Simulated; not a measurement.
# ReBiTe: one candidate of a structure search, part 4 of 4

The task: take a trial cell of ReBiTe to zero force and stress.

DFT PBE, scalar-relativistic, plane waves, PAW. Earlier steps stand in the parts before.

## 7. Relaxation on the finer mesh

The end of the coarse run is the new start.

The input, input.yaml:

```yaml
crystal:
  lattice:
    - [3.158214269, -2.274e-07, 0.0]
    - [-1.5791069376, 2.7350939012, 0.0]
    - [0.0, 0.0, 34.5327300829]
  atoms:
    - { symbol: Re, position: [0.6666666667, 0.3333333333, 0.3367010494] }
    - { symbol: Bi, position: [0.0, 0.0, 0.2759232118] }
    - { symbol: Te, position: [0.3333333333, 0.6666666667, 0.1674598502] }
  periodic: [true, true, false]
basis:
  ecutwfc: 420
kpoints:
  mp_grid: { grid: [18, 18, 1] }
hamiltonian:
  xc: pbe
scf:
  occupations: { method: gaussian, width: 0.1 }
output:
  forces: true
  stress: true
  eigenvalues: true
  write_density: true
  write_potential: true
  elf: true
  volumetric_format: npy
relax:
  adjacent_minimum: "off"
  f_tol: 0.01
  max_steps: 80
  cell: { stress_2d_tol: 0.02 }
```

The run is started by

```sh
$ dft run input.yaml --threads 1 --pin off --max-ram 2560MiB --backend cpu --events-out ev --progress --plain --runs-dir out
```

The log of the run:

```text
Warning: RAYON_NUM_THREADS=1 ignored (pool sized by the plan → 1); use --threads N
Engine: dft, aarch64-unknown-linux-gnu
Pseudopotentials: kind: paw
Pseudopotential: Re, paw, valence charge 15, recommended cutoff 420 eV (normal), Re.paw
Pseudopotential: Bi, paw, valence charge 15, recommended cutoff 420 eV (normal), Bi.paw
Pseudopotential: Te, paw, valence charge 16, recommended cutoff 420 eV (normal), Te.paw
Functional definition: PBE
  parameter kappa = 0.804
  parameter beta = 0.06672455060314922
  exchange = pbe_x(kappa = kappa, mu = beta*pi^2/3)
  correlation = pbe_c(beta = beta)
Crystal: 3 atoms, lattice volume = 298.294 Å³
Basis set: ecut = 420 eV, 5767 PW (Γ), exchange–correlation on 48×48×480 points (8 copies of the dense FFT grid, shifted against one another)
Bands: 28, of which v1, the nominal top of the filled ones, is band 23 counted from 1 (22 counted from 0)
Symmetry: 6 space group operations
Space group: P3m1 (ITA 156), of the structure as read, at distance tolerance 6.7e-5 Å
k-points: 37 of 324 (time reversal used)
Non-local potential: Re, projectors of the file, l = 0: 3, l = 1: 2, l = 2: 2, l = 3: 1
Non-local potential: Bi, projectors of the file, l = 0: 2, l = 1: 2, l = 2: 2, l = 3: 2
Non-local potential: Te, projectors of the file, l = 0: 2, l = 1: 2, l = 2: 2, l = 3: 2
PAW form: soft (Blöchl's): semilocal exchange-correlation on the pseudo side does not see the compensation charge
PAW one-centre angular grid: Re, 590 points (default); XC on 64 Gauss nodes
PAW one-centre angular grid: Bi, 590 points (default); XC on 64 Gauss nodes
PAW one-centre angular grid: Te, 590 points (default); XC on 64 Gauss nodes
Initial density: superposition of atomic densities (neutral atoms: chi_scale 0, normalization atom), corrected by the library's trained network
Initial wavefunctions: pseudopotential atomic-orbital guess
Functional: x = pbe(κ = 0.804, μ = 0.2195149727645171), c = pbe(β = 0.06672455060314922)
SCF iter   1: F=—  HF=-30240.955970 eV  |F-HF|=—  |Δ(HF+E_count)|=         —  Δρ=7.90e-3  dr2=7.16e0  ethr=1.77e-3  ⟨swp⟩=15.0  Hψ=8040  notcnv=0
preconditioner: auto → LDOS  [metal: Δε(μ)=0.016 eV  Ē_g=6.617 eV  σ=0.100 eV  W_gap=0.09  n_scr=20 (ndim 8)  ℏωp=9.1 eV  f_vac=0.705  D(μ)=3.09/eV (n_scr^D=14)  β→1.0]
SCF iter   2: F=—  HF=-30240.866660 eV  |F-HF|=—  |Δ(HF+E_count)|=   8.93e-2  Δρ=4.96e-3  dr2=1.44e0  ethr=1.77e-3  ⟨swp⟩=2.8  Hψ=1688  notcnv=0  defer=20
SCF iter   3: F=—  HF=-30240.829639 eV  |F-HF|=—  |Δ(HF+E_count)|=   3.70e-2  Δρ=1.31e-3  dr2=1.19e-1  ethr=1.77e-3  ⟨swp⟩=2.6  Hψ=1406  notcnv=0  defer=19
SCF iter   4: F=—  HF=-30240.826827 eV  |F-HF|=—  |Δ(HF+E_count)|=   2.81e-3  Δρ=4.95e-4  dr2=1.21e-3  ethr=2.58e-4  ⟨swp⟩=2.3  Hψ=1448  notcnv=0  defer=20
SCF iter   5: F=—  HF=-30240.826737 eV  |F-HF|=—  |Δ(HF+E_count)|=   8.99e-5  Δρ=1.73e-4  dr2=3.80e-4  ethr=2.62e-6  ⟨swp⟩=3.8  Hψ=2318  notcnv=0  defer=20
SCF iter   6: F=—  HF=-30240.826742 eV  |F-HF|=—  |Δ(HF+E_count)|=   5.13e-6  Δρ=7.16e-5  dr2=6.61e-5  ethr=8.26e-7  ⟨swp⟩=3.1  Hψ=1656  notcnv=0  defer=20
SCF iter   7: F=—  HF=-30240.826680 eV  |F-HF|=—  |Δ(HF+E_count)|=   6.26e-5  Δρ=2.52e-5  dr2=2.82e-6  ethr=1.44e-7  ⟨swp⟩=3.0  Hψ=1662  notcnv=0  defer=20
SCF iter   8: F=—  HF=-30240.826680 eV  |F-HF|=—  |Δ(HF+E_count)|=   9.30e-8  Δρ=1.02e-5  dr2=6.02e-7  ethr=6.12e-9  ⟨swp⟩=3.7  Hψ=2265  notcnv=0  defer=20
SCF iter   9: F=-30240.826680 eV  HF=-30240.826680 eV  |F-HF|=1.65e-9  |Δ(HF+E_count)|=   9.25e-8  Δρ=3.67e-6  dr2=7.59e-8  ethr=2.17e-10  ⟨swp⟩=23.6  Hψ=13935  notcnv=0
SCF 1 converged in 9 iterations: F = -30240.826680 eV  dr2 = 7.59e-8
relax step   1: F+E_penalty+E_count = -30240.82668007 eV  Δ(F+E_penalty+E_count) = +0.000e0 eV  max|allowed force component| = 9.935e-2 eV/Å  Δτ_max = 0.0000 Å  P = -0.138 N/m  Ω = 298.294 Å³  fix = [c, alpha, beta]  reactions: c +0.000 N/m  (9 SCF iters, dr2 threshold 1.00e-7 eV, accepted)
Crystal: 3 atoms, lattice volume = 297.194 Å³
Initial density: handed on by an earlier stage of this run
Initial wavefunctions: those handed on with the density
iter 1 solved again at ethr=7.04e-5 eV; its pass at ethr=3.10e-3 eV (dr2=3.24e-2 eV) is discarded
SCF iter   1: F=—  HF=-30240.829232 eV  |F-HF|=—  |Δ(HF+E_count)|=         —  Δρ=1.94e-3  dr2=3.18e-2  ethr=7.04e-5  ⟨swp⟩=3.1  Hψ=6890  notcnv=0
preconditioner: auto → LDOS  [metal: Δε(μ)=0.053 eV  Ē_g=6.515 eV  σ=0.100 eV  W_gap=0.28  n_scr=20 (ndim 8)  ℏωp=9.1 eV  f_vac=0.701  D(μ)=2.84/eV (n_scr^D=14)  β→1.0]
SCF iter   2: F=—  HF=-30240.826857 eV  |F-HF|=—  |Δ(HF+E_count)|=   2.37e-3  Δρ=1.13e-3  dr2=1.51e-2  ethr=6.91e-5  ⟨swp⟩=3.1  Hψ=2164  notcnv=0
SCF iter   3: F=—  HF=-30240.825111 eV  |F-HF|=—  |Δ(HF+E_count)|=   1.75e-3  Δρ=2.49e-4  dr2=5.24e-4  ethr=3.29e-5  ⟨swp⟩=3.3  Hψ=2152  notcnv=0
SCF iter   4: F=—  HF=-30240.825078 eV  |F-HF|=—  |Δ(HF+E_count)|=   3.31e-5  Δρ=9.70e-5  dr2=3.69e-5  ethr=1.14e-6  ⟨swp⟩=3.6  Hψ=2143  notcnv=0
SCF iter   5: F=—  HF=-30240.825024 eV  |F-HF|=—  |Δ(HF+E_count)|=   5.39e-5  Δρ=2.87e-5  dr2=4.68e-6  ethr=8.02e-8  ⟨swp⟩=3.3  Hψ=2245  notcnv=0
SCF iter   6: F=-30240.825026 eV  HF=-30240.825026 eV  |F-HF|=3.68e-7  |Δ(HF+E_count)|=   1.50e-6  Δρ=7.67e-6  dr2=1.93e-7  ethr=6.52e-10  ⟨swp⟩=21.6  Hψ=14604  notcnv=0
SCF 2 converged in 6 iterations: F = -30240.825026 eV  dr2 = 1.93e-7
relax step   2: F+E_penalty+E_count = -30240.82502634 eV  Δ(F+E_penalty+E_count) = +1.654e-3 eV  max|allowed force component| = 1.832e-1 eV/Å  Δτ_max = 0.0549 Å  P = -0.341 N/m  Ω = 297.194 Å³  energy of the carried Pulay correction = +9.947e-5 eV  fix = [c, alpha, beta]  (6 SCF iters, dr2 threshold 3.00e-7 eV, rejected (line search))
Crystal: 3 atoms, lattice volume = 297.368 Å³
iter 1 solved again at ethr=5.14e-5 eV; its pass at ethr=3.10e-3 eV (dr2=2.37e-2 eV) is discarded
SCF iter   1: F=—  HF=-30240.830358 eV  |F-HF|=—  |Δ(HF+E_count)|=         —  Δρ=1.72e-3  dr2=2.42e-2  ethr=5.14e-5  ⟨swp⟩=2.6  Hψ=6950  notcnv=0
preconditioner: auto → LDOS  [metal: Δε(μ)=0.016 eV  Ē_g=6.559 eV  σ=0.100 eV  W_gap=0.09  n_scr=20 (ndim 8)  ℏωp=9.1 eV  f_vac=0.702  D(μ)=2.43/eV (n_scr^D=12)  β→1.0]
SCF iter   2: F=—  HF=-30240.829508 eV  |F-HF|=—  |Δ(HF+E_count)|=   8.50e-4  Δρ=1.11e-3  dr2=1.26e-2  ethr=5.14e-5  ⟨swp⟩=3.1  Hψ=2158  notcnv=0
SCF iter   3: F=—  HF=-30240.827696 eV  |F-HF|=—  |Δ(HF+E_count)|=   1.81e-3  Δρ=2.37e-4  dr2=6.06e-4  ethr=2.73e-5  ⟨swp⟩=3.1  Hψ=2188  notcnv=0
SCF iter   4: F=—  HF=-30240.827659 eV  |F-HF|=—  |Δ(HF+E_count)|=   3.71e-5  Δρ=8.76e-5  dr2=4.36e-5  ethr=1.32e-6  ⟨swp⟩=3.7  Hψ=2258  notcnv=0
SCF iter   5: F=—  HF=-30240.827661 eV  |F-HF|=—  |Δ(HF+E_count)|=   2.63e-6  Δρ=2.47e-5  dr2=3.15e-6  ethr=9.48e-8  ⟨swp⟩=2.9  Hψ=2170  notcnv=0
SCF iter   6: F=—  HF=-30240.827599 eV  |F-HF|=—  |Δ(HF+E_count)|=   6.20e-5  Δρ=7.77e-6  dr2=1.43e-7  ethr=6.84e-9  ⟨swp⟩=4.0  Hψ=2305  notcnv=0
SCF iter   7: F=—  HF=-30240.827600 eV  |F-HF|=—  |Δ(HF+E_count)|=   3.99e-7  Δρ=1.83e-6  dr2=2.23e-8  ethr=3.11e-10  ⟨swp⟩=3.7  Hψ=2147  notcnv=0
SCF iter   8: F=—  HF=-30240.827600 eV  |F-HF|=—  |Δ(HF+E_count)|=   5.61e-8  Δρ=6.68e-7  dr2=4.97e-9  ethr=4.86e-11  ⟨swp⟩=3.6  Hψ=2118  notcnv=0
SCF iter   9: F=—  HF=-30240.827600 eV  |F-HF|=—  |Δ(HF+E_count)|=   7.57e-9  Δρ=1.59e-7  dr2=2.45e-10  ethr=1.08e-11  ⟨swp⟩=3.1  Hψ=2077  notcnv=0
SCF iter  10: F=—  HF=-30240.827600 eV  |F-HF|=—  |Δ(HF+E_count)|=   1.78e-9  Δρ=4.13e-8  dr2=8.93e-12  ethr=1.00e-12  ⟨swp⟩=2.7  Hψ=1562  notcnv=0
SCF iter  11: F=-30240.827600 eV  HF=-30240.827600 eV  |F-HF|=8.37e-11  |Δ(HF+E_count)|=  1.24e-10  Δρ=1.37e-8  dr2=1.11e-12  ethr=1.00e-12  ⟨swp⟩=14.6  Hψ=8521  notcnv=0
SCF 3 converged in 11 iterations: F = -30240.827600 eV  dr2 = 1.11e-12
relax step   3: F+E_penalty+E_count = -30240.82759987 eV  Δ(F+E_penalty+E_count) = -9.198e-4 eV  max|allowed force component| = 1.057e-2 eV/Å  Δτ_max = 0.0086 Å  P = -0.076 N/m  Ω = 297.368 Å³  energy of the carried Pulay correction = +8.372e-5 eV  fix = [c, alpha, beta]  reactions: c -0.000 N/m  (11 SCF iters, accepted)
Crystal: 3 atoms, lattice volume = 297.216 Å³
iter 1 solved again at ethr=4.19e-7 eV; its pass at ethr=3.10e-3 eV (dr2=1.93e-4 eV) is discarded
SCF iter   1: F=—  HF=-30240.827694 eV  |F-HF|=—  |Δ(HF+E_count)|=         —  Δρ=8.37e-5  dr2=1.92e-4  ethr=4.19e-7  ⟨swp⟩=3.0  Hψ=6406  notcnv=0
preconditioner: auto → LDOS  [metal: Δε(μ)=0.091 eV  Ē_g=6.553 eV  σ=0.100 eV  W_gap=0.42  n_scr=20 (ndim 8)  ℏωp=9.1 eV  f_vac=0.702  D(μ)=2.53/eV (n_scr^D=12)  β→1.0]
SCF iter   2: F=—  HF=-30240.827687 eV  |F-HF|=—  |Δ(HF+E_count)|=   6.19e-6  Δρ=4.46e-5  dr2=1.12e-5  ethr=4.18e-7  ⟨swp⟩=2.8  Hψ=1696  notcnv=0
SCF iter   3: F=—  HF=-30240.827682 eV  |F-HF|=—  |Δ(HF+E_count)|=   5.41e-6  Δρ=1.80e-5  dr2=2.99e-6  ethr=2.44e-8  ⟨swp⟩=3.3  Hψ=2038  notcnv=0
SCF iter   4: F=—  HF=-30240.827628 eV  |F-HF|=—  |Δ(HF+E_count)|=   5.36e-5  Δρ=4.20e-6  dr2=2.28e-7  ethr=6.50e-9  ⟨swp⟩=2.9  Hψ=1904  notcnv=0
SCF iter   5: F=-30240.827628 eV  HF=-30240.827628 eV  |F-HF|=1.83e-8  |Δ(HF+E_count)|=   6.83e-8  Δρ=1.14e-6  dr2=3.87e-9  ethr=1.52e-11  ⟨swp⟩=19.2  Hψ=12979  notcnv=0
SCF 4 converged in 5 iterations: F = -30240.827628 eV  dr2 = 3.87e-9
relax step   4: F+E_penalty+E_count = -30240.82762849 eV  Δ(F+E_penalty+E_count) = -2.862e-5 eV  max|allowed force component| = 1.175e-3 eV/Å  Δτ_max = 0.0027 Å  P = -0.006 N/m  Ω = 297.216 Å³  energy of the carried Pulay correction = +9.752e-5 eV  fix = [c, alpha, beta]  reactions: c -0.000 N/m  (5 SCF iters, dr2 threshold 6.98e-9 eV, accepted)
Initial wavefunctions: pseudopotential atomic-orbital guess (no wavefunctions were taken with the density)
iter 1 solved again at ethr=2.76e-7 eV; its pass at ethr=3.10e-3 eV (dr2=1.27e-4 eV) is discarded
SCF iter   1: F=—  HF=-30240.827586 eV  |F-HF|=—  |Δ(HF+E_count)|=         —  Δρ=4.04e-6  dr2=1.34e-8  ethr=2.76e-7  ⟨swp⟩=6.9  Hψ=13197  notcnv=0
eigensolver tolerance schedule: the retry pair's looser diagonalisation over-reported the residual by 9462.24 of it (diagonalisation noise at 5.37 of the residual, at the tolerance the schedule requests for it); recorded, not acted on — ethr = c·dr2/N_el stays at c = 1.0e-1
preconditioner: auto → LDOS  [metal: Δε(μ)=0.091 eV  Ē_g=6.553 eV  σ=0.100 eV  W_gap=0.42  n_scr=20 (ndim 8)  ℏωp=9.1 eV  f_vac=0.702  D(μ)=2.54/eV (n_scr^D=12)  β→1.0]
SCF iter   2: F=—  HF=-30240.827529 eV  |F-HF|=—  |Δ(HF+E_count)|=   5.77e-5  Δρ=1.23e-6  dr2=1.12e-8  ethr=2.92e-11  ⟨swp⟩=7.2  Hψ=4803  notcnv=0
SCF iter   3: F=—  HF=-30240.827529 eV  |F-HF|=—  |Δ(HF+E_count)|=  6.18e-10  Δρ=4.08e-7  dr2=1.92e-9  ethr=2.43e-11  ⟨swp⟩=3.7  Hψ=2083  notcnv=0
SCF iter   4: F=—  HF=-30240.827529 eV  |F-HF|=—  |Δ(HF+E_count)|=   2.42e-9  Δρ=1.07e-7  dr2=7.41e-11  ethr=4.18e-12  ⟨swp⟩=2.4  Hψ=1457  notcnv=0
SCF iter   5: F=—  HF=-30240.827529 eV  |F-HF|=—  |Δ(HF+E_count)|=  8.33e-10  Δρ=3.55e-8  dr2=2.76e-11  ethr=1.00e-12  ⟨swp⟩=2.2  Hψ=1561  notcnv=0
SCF iter   6: F=—  HF=-30240.827529 eV  |F-HF|=—  |Δ(HF+E_count)|=  7.28e-11  Δρ=1.26e-8  dr2=2.40e-12  ethr=1.00e-12  ⟨swp⟩=1.2  Hψ=1097  notcnv=0
SCF iter   7: F=-30240.827529 eV  HF=-30240.827529 eV  |F-HF|=1.24e-10  |Δ(HF+E_count)|=  5.09e-11  Δρ=6.59e-9  dr2=2.48e-13  ethr=1.00e-12  ⟨swp⟩=14.9  Hψ=7991  notcnv=0
SCF 5 converged in 7 iterations: F = -30240.827529 eV  dr2 = 2.48e-13
relax step   5: F+E_penalty+E_count = -30240.82752868 eV  Δ(F+E_penalty+E_count) = +9.981e-5 eV  max|allowed force component| = 1.166e-3 eV/Å  Δτ_max = 0.0000 Å  P = -0.005 N/m  Ω = 297.216 Å³  fix = [c, alpha, beta]  reactions: c -0.000 N/m  stress off target by 5.42e-3 N/m on what of the cell is left free  SCF on the basis re-selected at this cell (its energy is not comparable with the rows above)  (7 SCF iters)
basis re-selected at this cell: Δ(F+E_penalty+E_count) = +9.981e-5 eV, ΔP = +0.000 N/m vs the last step (what re-selecting the basis moved, of the pressure what is left beyond the Pulay correction that the steps carried, after the strain that the cell walked since its last selection, with what the two solves' SCF thresholds leave and, on support functions, any second-order correction that the steps lacked; it is no measure of the basis error at this ecutwfc). This SCF's stress stands 5.42e-3 N/m from its target on what of the cell is left free (relax.cell.stress_2d_tol is 2.00e-2 N/m) and its largest allowed force component is 1.17e-3 eV/Å (relax.f_tol is 1.00e-2 eV/Å): within both
WARN: The output density's exchange-correlation potential varies sharply where the density is thin. Do not read a vacuum level from v_tot or v_xc, or from such a field of the output density. On a cell that repeats whose density bears no net charge and no dipole along the vacuum's axis use v_es (v_loc + v_h of the components); under efield.dipole_correction with no amplitude use v_es + v_field, which holds any external_charges[].barrier, or the levels of the report's work_function block, which leave it out; under a non-zero efield.amplitude the vacuum is tilted and has no level; on a cell that repeats and bears such a dipole with no correction it is tilted too, and efield.dipole_correction with no amplitude gives each side of its ramp a level where efield: is served; in a cell that repeats whose density bears a net charge (total_charge, or a fill off its count) it is curved and has none; of a slab under crystal.periodic whose density bears no net charge use v_es, which has a level on each side, short of where the two are joined; of another it falls or rises all the way out and has none; of a slab beside external_charges read slab_vacuum_level instead, which it has where they leave it neutral. The grid or the basis barely resolves most such structure, and the values can differ between equally converged runs; as a rule a tighter scf.convergence.dr2_threshold does not remove it. Where the density itself ripples (under the LDA too) a higher basis.ecutwfc lessens it. The files hold the spikes' plane waves up to the density's cutoff. Files: v_tot_of_output_density and the like, and their columns of v_z.tsv (output.write_potential); v_xc_of_output_density and the like, and their columns of v_comp_z.tsv (output.write_potential_components). Measured: with its Gaussian average of σ = 0.25 Å subtracted twice, the exchange-correlation potential is over 0.1 eV at 1 of the grid points where the equally averaged density (valence and model cores) is under 1e-3 e/Å³, and 0.205 eV at the most among them, at an averaged density of 2.9e-9 e/Å³. The input density's (outcome.potential() and, of a run that writes arrays, v_tot and v_xc) is over 0.1 eV, so measured, at 7 points of its own thin density, 0.213 eV at the most. See output.write_potential in the manual, Limitations
SCF converged after 7 iterations
Free energy (F): -30240.827529 eV
Harris-Foulkes:  -30240.827529 eV  (|F-HF|=1.24e-10)
Internal energy: -30240.814839 eV  (E = F + TS)
E sigma→0 (E₀):  -30240.821184 eV
Entropy (-TS):   -0.012690 eV (-4.230 meV/atom)
Fermi energy:    -5.180071 eV
--- Per-component energies (eV) ---
  E_band       = -1318.393108
  E_kinetic    = 1018.565088
  E_local      = -132511.776602  (includes V_loc(G=0)·N_el)
  E_nonlocal   = 302.755139
  E_hartree    = 65614.508289
  E_xc         = -675.653517
  E_vxc        = -547.530943  (∫ρ·V_xc dr)
  E_paw        = -23985.238553  (= ΣΔE_a)
  E_vpaw       = -809.421632  (= ΣTr[D̂ρ^β])
  E_aug_tail   = -0.000681  (compensation charges beyond the density's cutoff)
  E_ewald      = 59996.025998
  E_smearing   = -0.012690  (= −TS)
  E_closure    = -0.000000  (closes the sum)
  Σ components = -30240.827529   (vs F -30240.827529, Δ=0.00e0)
--- Forces (eV/Å), atoms counted from 1 ---
  atom   1  Re     0.00000000    -0.00000000    -0.00116631
  atom   2  Bi     0.00000000     0.00000000     0.00066436
  atom   3  Te     0.00000000    -0.00000000     0.00050171
  max |Σ_I F_I| component: 2.44e-7 eV/Å
--- 2D stress c σ (N/m, compression-positive) ---
       -0.005422      -0.000000      -0.000000
       -0.000000      -0.005422      -0.000000
       -0.000000      -0.000000      -0.000000
  P = ½ c Tr σ = -0.0054 N/m
--- Band table (eV; the first three rows and the last of 37) ---
  k-point 0: bands = ["-84.8359", "-46.8064", "-46.5337", "-46.5337", "-42.1958", "-42.1958", "-41.9086", "-41.9086", "-41.8746", "-28.1876", "-28.1876", "-28.0660", "-27.8169", "-27.8169", "-19.1746", "-18.3360", "-11.1632", "-8.7309", "-7.0376", "-5.9360", "-5.9360", "-5.3805", "-4.5694", "-4.5694", "-0.9610 (-0.9618°)", "-0.4936", "-0.4936", "-0.4181"]
  k-point 1: bands = ["-84.8355", "-46.8055", "-46.5406", "-46.5354", "-42.1959", "-42.1937", "-41.9095", "-41.9088", "-41.8733", "-28.1899", "-28.1764", "-28.0578", "-27.8230", "-27.8183", "-19.1120", "-18.2766", "-11.0796", "-8.6707", "-6.9973", "-6.0238", "-5.8743", "-5.5202", "-4.5962", "-4.4039", "-1.0180 (-1.0181°)", "-0.9023 (-0.9031°)", "-0.6479", "-0.3552"]
  k-point 2: bands = ["-84.8346", "-46.8030", "-46.5603", "-46.5403", "-42.1963", "-42.1876", "-41.9119", "-41.9095", "-41.8697", "-28.1985", "-28.1439", "-28.0324", "-27.8406", "-27.8224", "-18.9238", "-18.0991", "-10.8336", "-8.4930", "-6.8896", "-6.2632", "-5.7809", "-5.6960", "-4.6693", "-4.0729", "-2.2445", "-1.0474 (-1.0474°)", "-0.7866", "-0.1714"]
  k-point 36: bands = ["-84.8232", "-46.7729", "-46.6926", "-46.6895", "-42.1584", "-42.1584", "-41.9282", "-41.9282", "-41.8286", "-28.0264", "-28.0150", "-27.9577", "-27.9483", "-27.7827", "-14.6656", "-14.2364", "-9.5280", "-9.4414", "-9.0579", "-8.9940", "-7.1505", "-6.1775", "-6.0971", "-5.2375", "-4.4653", "-4.1146", "-1.2032", "-1.0970"]
  ° read free of the cell's end (the report's vacuum.weakly_bound_levels)
--- Relaxed structure (4 steps of the walk, 3 accepted, 1 SCFs on fresh bases) ---
  F+E_penalty+E_count = -30240.82752868 eV   max|allowed force component| = 1.166e-3 eV/Å   (the final SCF, on the basis selected at the relaxed cell)
  cell:  # Å, volume = 297.2156 Å³
    - [3.1524993696712262, -2.2696881545730162e-7, -1.0399252384394845e-127]
    - [-1.576249488274853, 2.73014465303412, -1.1232994150810973e-128]
    - [-1.1370811579651403e-126, -7.983194650775706e-127, 34.5327300829]
  atoms:
    - { symbol: Re, position: [0.6666666666666666, 0.3333333333333333, 0.33693628934631614] }
    - { symbol: Bi, position: [4.5086774689563454e-33, 3.3799441964820554e-33, 0.2757232930063824] }
    - { symbol: Te, position: [0.3333333333333333, 0.6666666666666666, 0.16742452904730162] }
```

It took 2.7 min on 1 thread of Arm Neoverse V2, shared host; peak memory 0.65 GiB.

The steps of the relaxation:

```csv
step,energy from step 1 (eV/cell),largest force component (eV/Å),area (Å²)
1,0.0000,0.0993,8.638
2,0.0017,0.1832,8.606
3,-0.0009,0.0106,8.611
4,-0.0009,0.0012,8.607
5,-0.0008,0.0012,8.607
```

Step 1 is the start. The plane-wave basis is chosen anew at step 5, where the geometry repeats and the energy can jump. Not accepted: step 2.

```csv
,before,after
a (Å),3.158,3.152
b (Å),3.158,3.152
γ (°),120.0,120.0
area (Å²/atom),2.88,2.87
thickness between outermost nuclei (Å),5.84,5.85
shortest distance (Å),2.780,2.789
layer group,p3m1 (No. 69),p3m1 (No. 69)
```

Density in a lattice plane of the grid's cell (edges 3.15 and 34.53 Å, at 0.000 of the third edge), which holds Bi.

Ten even steps from '0' (0.00 e/Å³) to '9' (1.44 e/Å³):
```
000000
000000
000000
000000
000000
000000
000000
000000
000000
000000
000000
000000
112421
952125
841014
000100
012321
000000
000000
000000
```
Columns run along the first of these edges and rows up along the second, over one cell in 6 and 20 even steps from the bottom left corner. Atoms in the plane (fractional): Bi at (0.00, 0.28).

ELF in the same plane.

Ten even steps from '0' (0.00) to '9' (0.65):
```
000000
000000
000000
000000
000000
000000
000000
000000
000000
000000
000000
211011
754445
555555
776267
127972
258885
000100
000000
000000
```
Columns run along the first of these edges and rows up along the second, over one cell in 6 and 20 even steps from the bottom left corner. Atoms in the plane (fractional): Bi at (0.00, 0.28).

Both are smooth fields of the valence electrons: close to the nuclei they are not physical.

Outside the cores ELF peaks at 0.88 beside Te, off the lines to its neighbours, 1.4 Å from Te; 0.58 beside Bi, off the lines to its neighbours, 1.3 Å from Bi; 0.52 between the atoms, 2.0 Å from Re.

## 8. Outcome

The summary covers parts 1 to 4. Changes of volume or cell count from the first structure of part 1.

| quantity | value |
| --- | --- |
| symmetry at the end (tolerance 0.05 Å) | layer group p3m1 (No. 69) |
| relaxed cell | a = 3.152 Å, b = 3.152 Å, γ = 120.0° |
| area | 2.87 Å²/atom |
| thickness between outermost nuclei | 5.85 Å |
| energy over the elements | +1.25 eV/atom |
| gap on the mesh | none (metal) |

**Reading.** The layer group p3m1 (No. 69) is kept, and the area per atom shrinks by 46.0 % from the first guess. The formation energy is positive, so the separate elements lie lower. No finished test with a distortion of lower symmetry is shown, so the end may be a saddle point. Spin-orbit coupling is left out for Bi, Re, Te. Other magnetic orders were not searched.
